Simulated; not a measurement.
# RbSi4Au3: what a guessed cell relaxes into

Aim: relax a trial structure of RbSi4Au3 and see where it ends.

Program: an electronic-structure code. Level of theory: DFT PBE, scalar-relativistic, plane waves, PAW. These are calculated values, not measurements.

1 further run of the same task is left out (it didn't finish).

### 1 The system as given

It takes space group Im-3m (No. 229, cubic). Conventional cell: a = 6.825 Å, b = 6.825 Å, c = 6.825 Å, α = 90.00°, β = 90.00°, γ = 90.00°. Around Rb (site symmetry m-3m) lie 8 Si at 2.96 Å. Si (site symmetry -3m) is surrounded by 2 Rb at 2.96 Å and 6 Au at 2.96 Å. Around Au (site symmetry 4/mmm) lie 8 Si at 2.96 Å.

Coordinates:

```
CELL_PARAMETERS angstrom
-3.41259 3.41259 3.41259
3.41259 -3.41259 3.41259
3.41259 3.41259 -3.41259
ATOMIC_POSITIONS crystal
Rb 0.00000 0.00000 0.00000
Si 0.50000 0.50000 0.50000
Si 0.00000 0.00000 0.50000
Si 0.00000 0.50000 0.00000
Si 0.50000 0.00000 0.00000
Au 0.00000 0.50000 0.50000
Au 0.50000 0.00000 0.50000
Au 0.50000 0.50000 0.00000
```

Recipe of the guess: random cell by space group and Wyckoff sites (Im-3m, No. 229). The dimensions are guesses.

### 2 The guess as it stands, on a coarse mesh

input.yaml reads:

```yaml
crystal:
  lattice:
    - [-3.41258787, 3.41258787, 3.41258787]
    - [3.41258787, -3.41258787, 3.41258787]
    - [3.41258787, 3.41258787, -3.41258787]
  atoms:
    - { symbol: Rb, position: [0.0, 0.0, 0.0] }
    - { symbol: Si, position: [0.5, 0.5, 0.5] }
    - { symbol: Si, position: [0.0, 0.0, 0.5] }
    - { symbol: Si, position: [0.0, 0.5, 0.0] }
    - { symbol: Si, position: [0.5, 0.0, 0.0] }
    - { symbol: Au, position: [0.0, 0.5, 0.5] }
    - { symbol: Au, position: [0.5, 0.0, 0.5] }
    - { symbol: Au, position: [0.5, 0.5, 0.0] }
basis:
  ecutwfc: 420
kpoints:
  mp_grid: { grid: [4, 4, 4] }
hamiltonian:
  xc: pbe
scf:
  occupations: { method: gaussian, width: 0.1 }
  lower_state_search: "off"
output:
  forces: true
  stress: true
  eigenvalues: true
```

Command:

```bash
$ dft run input.yaml --threads 1 --pin off --max-ram 2048MiB --backend cpu --events-out ev --progress --plain --runs-dir out
```

What it wrote (excerpt; [...] marks lines left out):

```text
[...]
SCF converged after 8 iterations
Free energy (F): -45252.792419 eV
[...]
E sigma→0 (E₀):  -45252.770288 eV
Entropy (-TS):   -0.044263 eV (-5.533 meV/atom)
Fermi energy:    11.489715 eV
[...]
--- Forces (eV/Å), atoms counted from 1 ---
  atom   1  Rb    -0.00000000     0.00000000     0.00000000
  atom   2  Si    -0.00000000     0.00000000     0.00000000
  atom   3  Si    -0.00000000     0.00000000    -0.00000000
  atom   4  Si    -0.00000000     0.00000000     0.00000000
  atom   5  Si    -0.00000000    -0.00000000    -0.00000000
  atom   6  Au     0.00000000    -0.00000000     0.00000000
  atom   7  Au     0.00000000     0.00000000     0.00000000
  atom   8  Au     0.00000000    -0.00000000     0.00000000
[...]
--- Stress (GPa, compression-positive) ---
       -1.179233      -0.000000       0.000000
        0.000000      -1.179233       0.000000
        0.000000       0.000000      -1.179233
  P = ⅓ Tr σ = -1.1792 GPa (-11.792 kbar)
--- Band table (eV; the first three rows and the last of 8) ---
[...]
```

Run time: 3.1 s. Hardware: 1 thread of Intel Xeon Platinum 8488C (Sapphire Rapids), shared host; peak memory 0.54 GiB.

Read-out: pressure -1.2 GPa, largest force 0.00 eV/Å, gap on this mesh none (metal). A guess like this is first relaxed loosely on the coarse mesh.

### 3 Coarse relaxation

Edit input.yaml of step 2 so:

```diff
@@ -27 +27,6 @@
   eigenvalues: true
+relax:
+  adjacent_minimum: "off"
+  f_tol: 0.04
+  max_steps: 70
+  cell: { stress_tol: 0.4 }
```

Command:

```bash
$ dft run input.yaml --threads 1 --pin off --max-ram 2048MiB --backend cpu --events-out ev --progress --plain --runs-dir out
```

What it wrote:

```text
Warning: RAYON_NUM_THREADS=1 ignored (pool sized by the plan → 1); use --threads N
Engine: dft, x86_64-unknown-linux-gnu
Pseudopotentials: kind: paw
Pseudopotential: Rb, paw, valence charge 9, recommended cutoff 420 eV (normal), Rb.paw
Pseudopotential: Si, paw, valence charge 4, recommended cutoff 420 eV (normal), Si.paw
Pseudopotential: Au, paw, valence charge 19, recommended cutoff 420 eV (normal), Au.paw
Functional definition: PBE
  parameter kappa = 0.804
  parameter beta = 0.06672455060314922
  exchange = pbe_x(kappa = kappa, mu = beta*pi^2/3)
  correlation = pbe_c(beta = beta)
Crystal: 8 atoms, lattice volume = 158.969 Å³
Basis set: ecut = 420 eV, 3103 PW (Γ), exchange–correlation on 80×80×80 points (8 copies of the dense FFT grid, shifted against one another)
Bands: 50, of which v1, the nominal top of the filled ones, is band 41 counted from 1 (40 counted from 0)
Symmetry: 48 space group operations
Space group: Im-3m (ITA 229), of the structure as read, at distance tolerance 5.4e-5 Å
k-points: 8 of 64
Non-local potential: Rb, projectors of the file, l = 0: 3, l = 1: 2, l = 2: 2
Non-local potential: Si, projectors of the file, l = 0: 2, l = 1: 2, l = 2: 2
Non-local potential: Au, projectors of the file, l = 0: 3, l = 1: 2, l = 2: 2, l = 3: 1
PAW form: soft (Blöchl's): semilocal exchange-correlation on the pseudo side does not see the compensation charge
PAW one-centre angular grid: Rb, 110 points (default); XC on 64 Gauss nodes
PAW one-centre angular grid: Si, 110 points (default); XC on 64 Gauss nodes
PAW one-centre angular grid: Au, 590 points (default); XC on 64 Gauss nodes
Initial density: superposition of atomic densities (neutral atoms: chi_scale 0, normalization atom), corrected by the library's trained network
Initial wavefunctions: pseudopotential atomic-orbital guess
Functional: x = pbe(κ = 0.804, μ = 0.2195149727645171), c = pbe(β = 0.06672455060314922)
SCF iter   1: F=—  HF=-45252.812438 eV  |F-HF|=—  |Δ(HF+E_count)|=         —  Δρ=4.60e-3  dr2=7.50e-2  ethr=1.77e-3  ⟨swp⟩=7.6  Hψ=1556  notcnv=0
preconditioner: auto → Kerker (q_TF=auto, 2.443 Å⁻¹)  [metal: Δε(μ)=0.030 eV  Ē_g=7.177 eV  σ=0.100 eV  W_gap=0.16  n_scr=42 (ndim 8)  ℏωp=22.0 eV  f_vac=0.000  D(μ)=8.43/eV (n_scr^D=78)]
SCF iter   2: F=—  HF=-45252.802642 eV  |F-HF|=—  |Δ(HF+E_count)|=   9.80e-3  Δρ=2.82e-3  dr2=3.34e-2  ethr=9.15e-5  ⟨swp⟩=1.1  Hψ=465  notcnv=0
SCF iter   3: F=—  HF=-45252.792882 eV  |F-HF|=—  |Δ(HF+E_count)|=   9.76e-3  Δρ=7.25e-4  dr2=1.85e-3  ethr=4.08e-5  ⟨swp⟩=2.0  Hψ=573  notcnv=0
SCF iter   4: F=—  HF=-45252.792523 eV  |F-HF|=—  |Δ(HF+E_count)|=   3.59e-4  Δρ=4.45e-4  dr2=3.61e-4  ethr=2.26e-6  ⟨swp⟩=2.0  Hψ=573  notcnv=0
SCF iter   5: F=—  HF=-45252.792469 eV  |F-HF|=—  |Δ(HF+E_count)|=   5.43e-5  Δρ=1.22e-4  dr2=3.06e-5  ethr=4.40e-7  ⟨swp⟩=2.0  Hψ=582  notcnv=0
SCF iter   6: F=—  HF=-45252.792420 eV  |F-HF|=—  |Δ(HF+E_count)|=   4.96e-5  Δρ=2.09e-5  dr2=1.47e-6  ethr=3.73e-8  ⟨swp⟩=2.0  Hψ=579  notcnv=0
SCF iter   7: F=—  HF=-45252.792419 eV  |F-HF|=—  |Δ(HF+E_count)|=   1.38e-7  Δρ=7.94e-6  dr2=1.30e-7  ethr=1.79e-9  ⟨swp⟩=2.0  Hψ=619  notcnv=0
SCF iter   8: F=-45252.792419 eV  HF=-45252.792419 eV  |F-HF|=2.71e-9  |Δ(HF+E_count)|=   7.81e-9  Δρ=1.60e-6  dr2=4.51e-9  ethr=1.22e-10  ⟨swp⟩=8.6  Hψ=1572  notcnv=0
SCF 1 converged in 8 iterations: F = -45252.792419 eV  dr2 = 4.51e-9
relax step   1: F+E_penalty+E_count = -45252.79241938 eV  Δ(F+E_penalty+E_count) = +0.000e0 eV  max|allowed force component| = 5.086e-29 eV/Å  Δτ_max = 0.0000 Å  P = -1.179 GPa  Ω = 158.969 Å³  (8 SCF iters, dr2 threshold 1.00e-7 eV, accepted)
Crystal: 8 atoms, lattice volume = 154.342 Å³
Basis set: ecut = 420 eV, 3043 PW (Γ), exchange–correlation on 80×80×80 points (8 copies of the dense FFT grid, shifted against one another)
Initial density: handed on by an earlier stage of this run
Initial wavefunctions: those handed on with the density
iter 1 solved again at ethr=9.44e-5 eV; its pass at ethr=3.10e-3 eV (dr2=7.74e-2 eV) is discarded
SCF iter   1: F=—  HF=-45252.819531 eV  |F-HF|=—  |Δ(HF+E_count)|=         —  Δρ=4.41e-3  dr2=7.38e-2  ethr=9.44e-5  ⟨swp⟩=1.0  Hψ=1767  notcnv=0
preconditioner: auto → Kerker (q_TF=auto, 2.455 Å⁻¹)  [metal: Δε(μ)=0.025 eV  Ē_g=7.267 eV  σ=0.100 eV  W_gap=0.14  n_scr=42 (ndim 8)  ℏωp=22.4 eV  f_vac=0.000  D(μ)=9.32/eV (n_scr^D=86)]
SCF iter   2: F=—  HF=-45252.805374 eV  |F-HF|=—  |Δ(HF+E_count)|=   1.42e-2  Δρ=1.56e-3  dr2=9.35e-3  ethr=9.01e-5  ⟨swp⟩=2.1  Hψ=515  notcnv=0
SCF iter   3: F=—  HF=-45252.803394 eV  |F-HF|=—  |Δ(HF+E_count)|=   1.98e-3  Δρ=7.14e-4  dr2=1.87e-3  ethr=1.14e-5  ⟨swp⟩=1.1  Hψ=402  notcnv=0
SCF iter   4: F=—  HF=-45252.802944 eV  |F-HF|=—  |Δ(HF+E_count)|=   4.50e-4  Δρ=1.95e-4  dr2=1.04e-4  ethr=2.28e-6  ⟨swp⟩=2.1  Hψ=579  notcnv=0
SCF iter   5: F=—  HF=-45252.802900 eV  |F-HF|=—  |Δ(HF+E_count)|=   4.37e-5  Δρ=8.18e-5  dr2=1.25e-5  ethr=1.27e-7  ⟨swp⟩=2.0  Hψ=600  notcnv=0
SCF iter   6: F=-45252.802898 eV  HF=-45252.802898 eV  |F-HF|=2.67e-7  |Δ(HF+E_count)|=   2.03e-6  Δρ=1.38e-5  dr2=4.33e-7  ethr=9.76e-10  ⟨swp⟩=4.8  Hψ=1863  notcnv=0
SCF 2 converged in 6 iterations: F = -45252.802898 eV  dr2 = 4.33e-7
relax step   2: F+E_penalty+E_count = -45252.80289762 eV  Δ(F+E_penalty+E_count) = -1.048e-2 eV  max|allowed force component| = 2.952e-28 eV/Å  Δτ_max = 0.0000 Å  P = +0.562 GPa  Ω = 154.342 Å³  energy of the carried Pulay correction = +8.511e-4 eV  (6 SCF iters, dr2 threshold 8.00e-7 eV, accepted)
Crystal: 8 atoms, lattice volume = 155.805 Å³
Basis set: ecut = 420 eV, 3055 PW (Γ), exchange–correlation on 80×80×80 points (8 copies of the dense FFT grid, shifted against one another)
iter 1 solved again at ethr=6.39e-6 eV; its pass at ethr=3.10e-3 eV (dr2=5.24e-3 eV) is discarded
SCF iter   1: F=—  HF=-45252.806909 eV  |F-HF|=—  |Δ(HF+E_count)|=         —  Δρ=1.43e-3  dr2=7.82e-3  ethr=6.39e-6  ⟨swp⟩=2.4  Hψ=1733  notcnv=0
eigensolver tolerance schedule calibrated: the retry pair's looser diagonalisation under-reported the residual by θ = 0.33 (0.12/decade); ethr = c·dr2/N_el runs at the constant in force after the calibration composes with the one it found (an armed cap, an earlier calibration), c = 6.6e-2
preconditioner: auto → Kerker (q_TF=auto, 2.451 Å⁻¹)  [metal: Δε(μ)=0.018 eV  Ē_g=7.281 eV  σ=0.100 eV  W_gap=0.10  n_scr=42 (ndim 8)  ℏωp=22.3 eV  f_vac=0.000  D(μ)=8.73/eV (n_scr^D=78)]
SCF iter   2: F=—  HF=-45252.805395 eV  |F-HF|=—  |Δ(HF+E_count)|=   1.51e-3  Δρ=5.19e-4  dr2=1.05e-3  ethr=6.31e-6  ⟨swp⟩=2.0  Hψ=529  notcnv=0
SCF iter   3: F=—  HF=-45252.805162 eV  |F-HF|=—  |Δ(HF+E_count)|=   2.34e-4  Δρ=2.33e-4  dr2=2.19e-4  ethr=8.52e-7  ⟨swp⟩=2.4  Hψ=540  notcnv=0
SCF iter   4: F=—  HF=-45252.805074 eV  |F-HF|=—  |Δ(HF+E_count)|=   8.80e-5  Δρ=6.89e-5  dr2=1.38e-5  ethr=1.77e-7  ⟨swp⟩=2.0  Hψ=585  notcnv=0
SCF iter   5: F=—  HF=-45252.805070 eV  |F-HF|=—  |Δ(HF+E_count)|=   3.18e-6  Δρ=3.15e-5  dr2=1.75e-6  ethr=1.11e-8  ⟨swp⟩=2.0  Hψ=600  notcnv=0
SCF iter   6: F=-45252.805070 eV  HF=-45252.805070 eV  |F-HF|=3.08e-8  |Δ(HF+E_count)|=   3.11e-7  Δρ=4.65e-6  dr2=5.32e-8  ethr=6.37e-10  ⟨swp⟩=5.6  Hψ=1499  notcnv=0
SCF 3 converged in 6 iterations: F = -45252.805070 eV  dr2 = 5.32e-8
relax step   3: F+E_penalty+E_count = -45252.80507007 eV  Δ(F+E_penalty+E_count) = -2.172e-3 eV  max|allowed force component| = 3.780e-29 eV/Å  Δτ_max = 0.0000 Å  P = -0.021 GPa  Ω = 155.805 Å³  energy of the carried Pulay correction = +5.792e-4 eV  (6 SCF iters, dr2 threshold 7.89e-7 eV, accepted)
Initial wavefunctions: pseudopotential atomic-orbital guess (no wavefunctions were taken with the density)
iter 1 solved again at ethr=5.10e-7 eV; its pass at ethr=3.10e-3 eV (dr2=4.18e-4 eV) is discarded
SCF iter   1: F=—  HF=-45252.804470 eV  |F-HF|=—  |Δ(HF+E_count)|=         —  Δρ=3.55e-5  dr2=3.62e-7  ethr=5.10e-7  ⟨swp⟩=3.0  Hψ=2483  notcnv=0
eigensolver tolerance schedule: the retry pair's looser diagonalisation over-reported the residual by 1153.86 of it (diagonalisation noise at 0.23 of the residual, at the tolerance the schedule requests for it); recorded, not acted on — ethr = c·dr2/N_el stays at c = 1.0e-1
preconditioner: auto → Kerker (q_TF=auto, 2.451 Å⁻¹)  [metal: Δε(μ)=0.035 eV  Ē_g=7.279 eV  σ=0.100 eV  W_gap=0.19  n_scr=42 (ndim 8)  ℏωp=22.3 eV  f_vac=0.000  D(μ)=8.87/eV (n_scr^D=78)]
SCF iter   2: F=—  HF=-45252.804429 eV  |F-HF|=—  |Δ(HF+E_count)|=   4.01e-5  Δρ=1.82e-5  dr2=9.38e-8  ethr=4.41e-10  ⟨swp⟩=3.0  Hψ=845  notcnv=0
SCF iter   3: F=-45252.804429 eV  HF=-45252.804429 eV  |F-HF|=2.18e-11  |Δ(HF+E_count)|=   1.10e-7  Δρ=1.49e-6  dr2=2.03e-9  ethr=6.24e-12  ⟨swp⟩=5.0  Hψ=1846  notcnv=0
SCF 4 converged in 3 iterations: F = -45252.804429 eV  dr2 = 2.03e-9
relax step   4: F+E_penalty+E_count = -45252.80442950 eV  Δ(F+E_penalty+E_count) = +6.406e-4 eV  max|allowed force component| = 4.561e-29 eV/Å  Δτ_max = 0.0000 Å  P = -0.022 GPa  Ω = 155.805 Å³  stress off target by 2.20e-2 GPa  SCF on the basis re-selected at this cell (its energy is not comparable with the rows above)  (3 SCF iters)
basis re-selected at this cell: Δ(F+E_penalty+E_count) = +6.406e-4 eV, ΔP = -0.001 GPa vs the last step (what re-selecting the basis moved, of the pressure what is left beyond the Pulay correction that the steps carried, after the strain that the cell walked since its last selection, with what the two solves' SCF thresholds leave and, on support functions, any second-order correction that the steps lacked; it is no measure of the basis error at this ecutwfc). This SCF's stress stands 2.20e-2 GPa from its target on what of the cell is left free (relax.cell.stress_tol is 4.00e-1 GPa) and its largest allowed force component is 4.56e-29 eV/Å (relax.f_tol is 4.00e-2 eV/Å): within both
SCF converged after 3 iterations
Free energy (F): -45252.804429 eV
Harris-Foulkes:  -45252.804429 eV  (|F-HF|=2.18e-11)
Internal energy: -45252.760090 eV  (E = F + TS)
E sigma→0 (E₀):  -45252.782260 eV
Entropy (-TS):   -0.044339 eV (-5.542 meV/atom)
Fermi energy:    11.832621 eV
--- Per-component energies (eV) ---
  E_band       = -1022.692644
  E_kinetic    = 2157.258881
  E_local      = -8608.054555  (includes V_loc(G=0)·N_el)
  E_nonlocal   = 495.950713
  E_hartree    = 3602.597651
  E_xc         = -1033.836705
  E_vxc        = -1147.140715  (∫ρ·V_xc dr)
  E_paw        = -33783.172544  (= ΣΔE_a)
  E_vpaw       = -1125.910430  (= ΣTr[D̂ρ^β])
  E_aug_tail   = 0.004242  (compensation charges beyond the density's cutoff)
  E_ewald      = -8083.507773
  E_smearing   = -0.044339  (= −TS)
  E_closure    = 0.000000  (closes the sum)
  Σ components = -45252.804429   (vs F -45252.804429, Δ=0.00e0)
--- Forces (eV/Å), atoms counted from 1 ---
  atom   1  Rb    -0.00000000    -0.00000000    -0.00000000
  atom   2  Si     0.00000000     0.00000000     0.00000000
  atom   3  Si     0.00000000     0.00000000     0.00000000
  atom   4  Si     0.00000000    -0.00000000     0.00000000
  atom   5  Si    -0.00000000    -0.00000000    -0.00000000
  atom   6  Au     0.00000000    -0.00000000     0.00000000
  atom   7  Au     0.00000000    -0.00000000     0.00000000
  atom   8  Au     0.00000000    -0.00000000    -0.00000000
  max |Σ_I F_I| component: 1.21e-28 eV/Å
--- Stress (GPa, compression-positive) ---
       -0.021956       0.000000       0.000000
       -0.000000      -0.021956       0.000000
        0.000000      -0.000000      -0.021956
  P = ⅓ Tr σ = -0.0220 GPa (-0.220 kbar)
--- Band table (eV; the first three rows and the last of 8) ---
  k-point 0: bands = ["-93.7718", "-93.7714", "-93.7714", "-45.2409", "-45.2409", "-45.2409", "-45.1727", "-45.1727", "-45.1727", "-45.1581", "-45.1581", "-45.1581", "-14.7476", "0.5203", "0.5203", "0.5203", "1.4840", "4.1423", "4.1423", "4.1423", "6.8768", "6.8768", "7.3507", "7.6254", "7.6254", "7.6871", "7.6871", "7.6871", "8.0522", "8.0522", "8.0522", "8.5246", "8.5246", "8.5246", "8.8799", "9.5641", "9.5641", "9.5641", "10.1789", "10.1789", "10.1789", "10.6050", "10.6050", "13.3419", "13.7583", "13.7583", "13.7583", "15.3378", "15.6544", "15.6544"]
  k-point 1: bands = ["-93.7717", "-93.7714", "-93.7714", "-45.2409", "-45.2409", "-45.2409", "-45.1727", "-45.1705", "-45.1705", "-45.1603", "-45.1602", "-45.1581", "-14.7459", "0.2127", "0.4384", "0.4921", "2.1599", "4.2080", "4.2656", "4.4733", "6.6136", "6.8511", "7.1501", "7.2783", "7.3124", "7.3184", "7.4415", "7.7536", "7.7690", "7.9028", "7.9309", "7.9468", "8.0803", "8.4345", "9.2273", "9.2865", "9.3718", "10.1943", "10.2317", "10.6282", "11.0040", "11.6887", "11.8317", "12.7399", "13.1950", "13.5123", "14.6493", "15.0708", "15.3423", "15.6679"]
  k-point 2: bands = ["-93.7716", "-93.7715", "-93.7714", "-45.2410", "-45.2409", "-45.2409", "-45.1727", "-45.1654", "-45.1654", "-45.1654", "-45.1654", "-45.1581", "-14.7442", "0.0324", "0.3634", "0.4641", "3.1020", "3.7097", "4.4155", "4.8667", "6.6414", "6.6469", "6.6785", "6.7485", "7.0836", "7.4454", "7.4902", "7.5350", "7.6047", "7.8217", "7.8679", "7.9060", "7.9727", "8.3738", "8.9403", "9.1091", "9.5522", "10.3285", "10.3999", "10.6624", "11.6885", "11.9186", "12.1252", "12.5152", "14.2795", "14.7932", "14.9716", "15.1872", "15.4776", "15.9072"]
  k-point 7: bands = ["-93.7716", "-93.7716", "-93.7713", "-45.2409", "-45.2409", "-45.2409", "-45.1727", "-45.1727", "-45.1727", "-45.1581", "-45.1581", "-45.1581", "-14.7432", "0.2184", "0.2184", "0.2184", "4.7317", "4.7317", "4.7317", "4.9879", "4.9879", "6.2451", "6.2451", "6.2451", "6.4389", "7.1135", "7.1255", "7.3905", "7.3905", "7.3905", "7.5851", "7.5851", "7.9745", "7.9745", "7.9745", "9.0560", "9.0560", "9.8525", "12.1759", "12.1759", "12.1759", "14.5766", "14.5766", "14.5766", "15.3872", "15.3872", "15.3872", "15.6767", "16.2914", "16.2914"]
--- Relaxed structure (3 steps of the walk, 3 accepted, 1 SCFs on fresh bases) ---
  F+E_penalty+E_count = -45252.80442950 eV   max|allowed force component| = 4.561e-29 eV/Å   (the final SCF, on the basis selected at the relaxed cell)
  cell:  # Å, volume = 155.8055 Å³
    - [-3.3898012070101426, 3.3898012070101426, 3.3898012070101426]
    - [3.3898012070101426, -3.3898012070101426, 3.3898012070101426]
    - [3.3898012070101426, 3.3898012070101426, -3.3898012070101426]
  atoms:
    - { symbol: Rb, position: [-3.1524827223657056e-35, 5.250463648361348e-35, 6.169019220154587e-35] }
    - { symbol: Si, position: [0.5, 0.5, 0.5] }
    - { symbol: Si, position: [0.0, 0.0, 0.5] }
    - { symbol: Si, position: [0.0, 0.5, 0.0] }
    - { symbol: Si, position: [0.5, 0.0, 0.0] }
    - { symbol: Au, position: [4.981881494034643e-35, 0.5, 0.5] }
    - { symbol: Au, position: [0.5, -1.8640544620640165e-34, 0.5] }
    - { symbol: Au, position: [0.5, 0.5, -2.5483661491021846e-35] }
```

Wall time 13 s (1 thread of Intel Xeon Platinum 8488C (Sapphire Rapids), shared host); peak memory 0.56 GiB.

The steps of the relaxation:

| step | E - E(step 1) (eV/cell) | largest force component (eV/Å) | pressure (GPa) | volume (Å³) |
| --- | --- | --- | --- | --- |
| 1 | 0.0000 | 0.0000 | -1.18 | 158.97 |
| 2 | -0.0105 | 0.0000 | 0.56 | 154.34 |
| 3 | -0.0127 | 0.0000 | -0.02 | 155.81 |
| 4 | -0.0120 | 0.0000 | -0.02 | 155.81 |

Step 1 is the start. Step 4 repeats the geometry before it on a plane-wave basis chosen anew for that cell, so its energy need not be comparable with the rows above.

Lengths and angles in the start's conventional setting:

|  | before | after | change |
| --- | --- | --- | --- |
| a (Å) | 6.825 | 6.780 | -0.7 % |
| b (Å) | 6.825 | 6.780 | -0.7 % |
| c (Å) | 6.825 | 6.780 | -0.7 % |
| volume (Å³/atom) | 19.87 | 19.48 | -2.0 % |
| shortest distance (Å) | 2.955 | 2.936 | -0.7 % |
| space group (0.01 Å) | Im-3m | Im-3m | same |

The run keeps the 48 symmetry operations of the start, so it could not have lowered the symmetry.

[end of part 1 of 2]
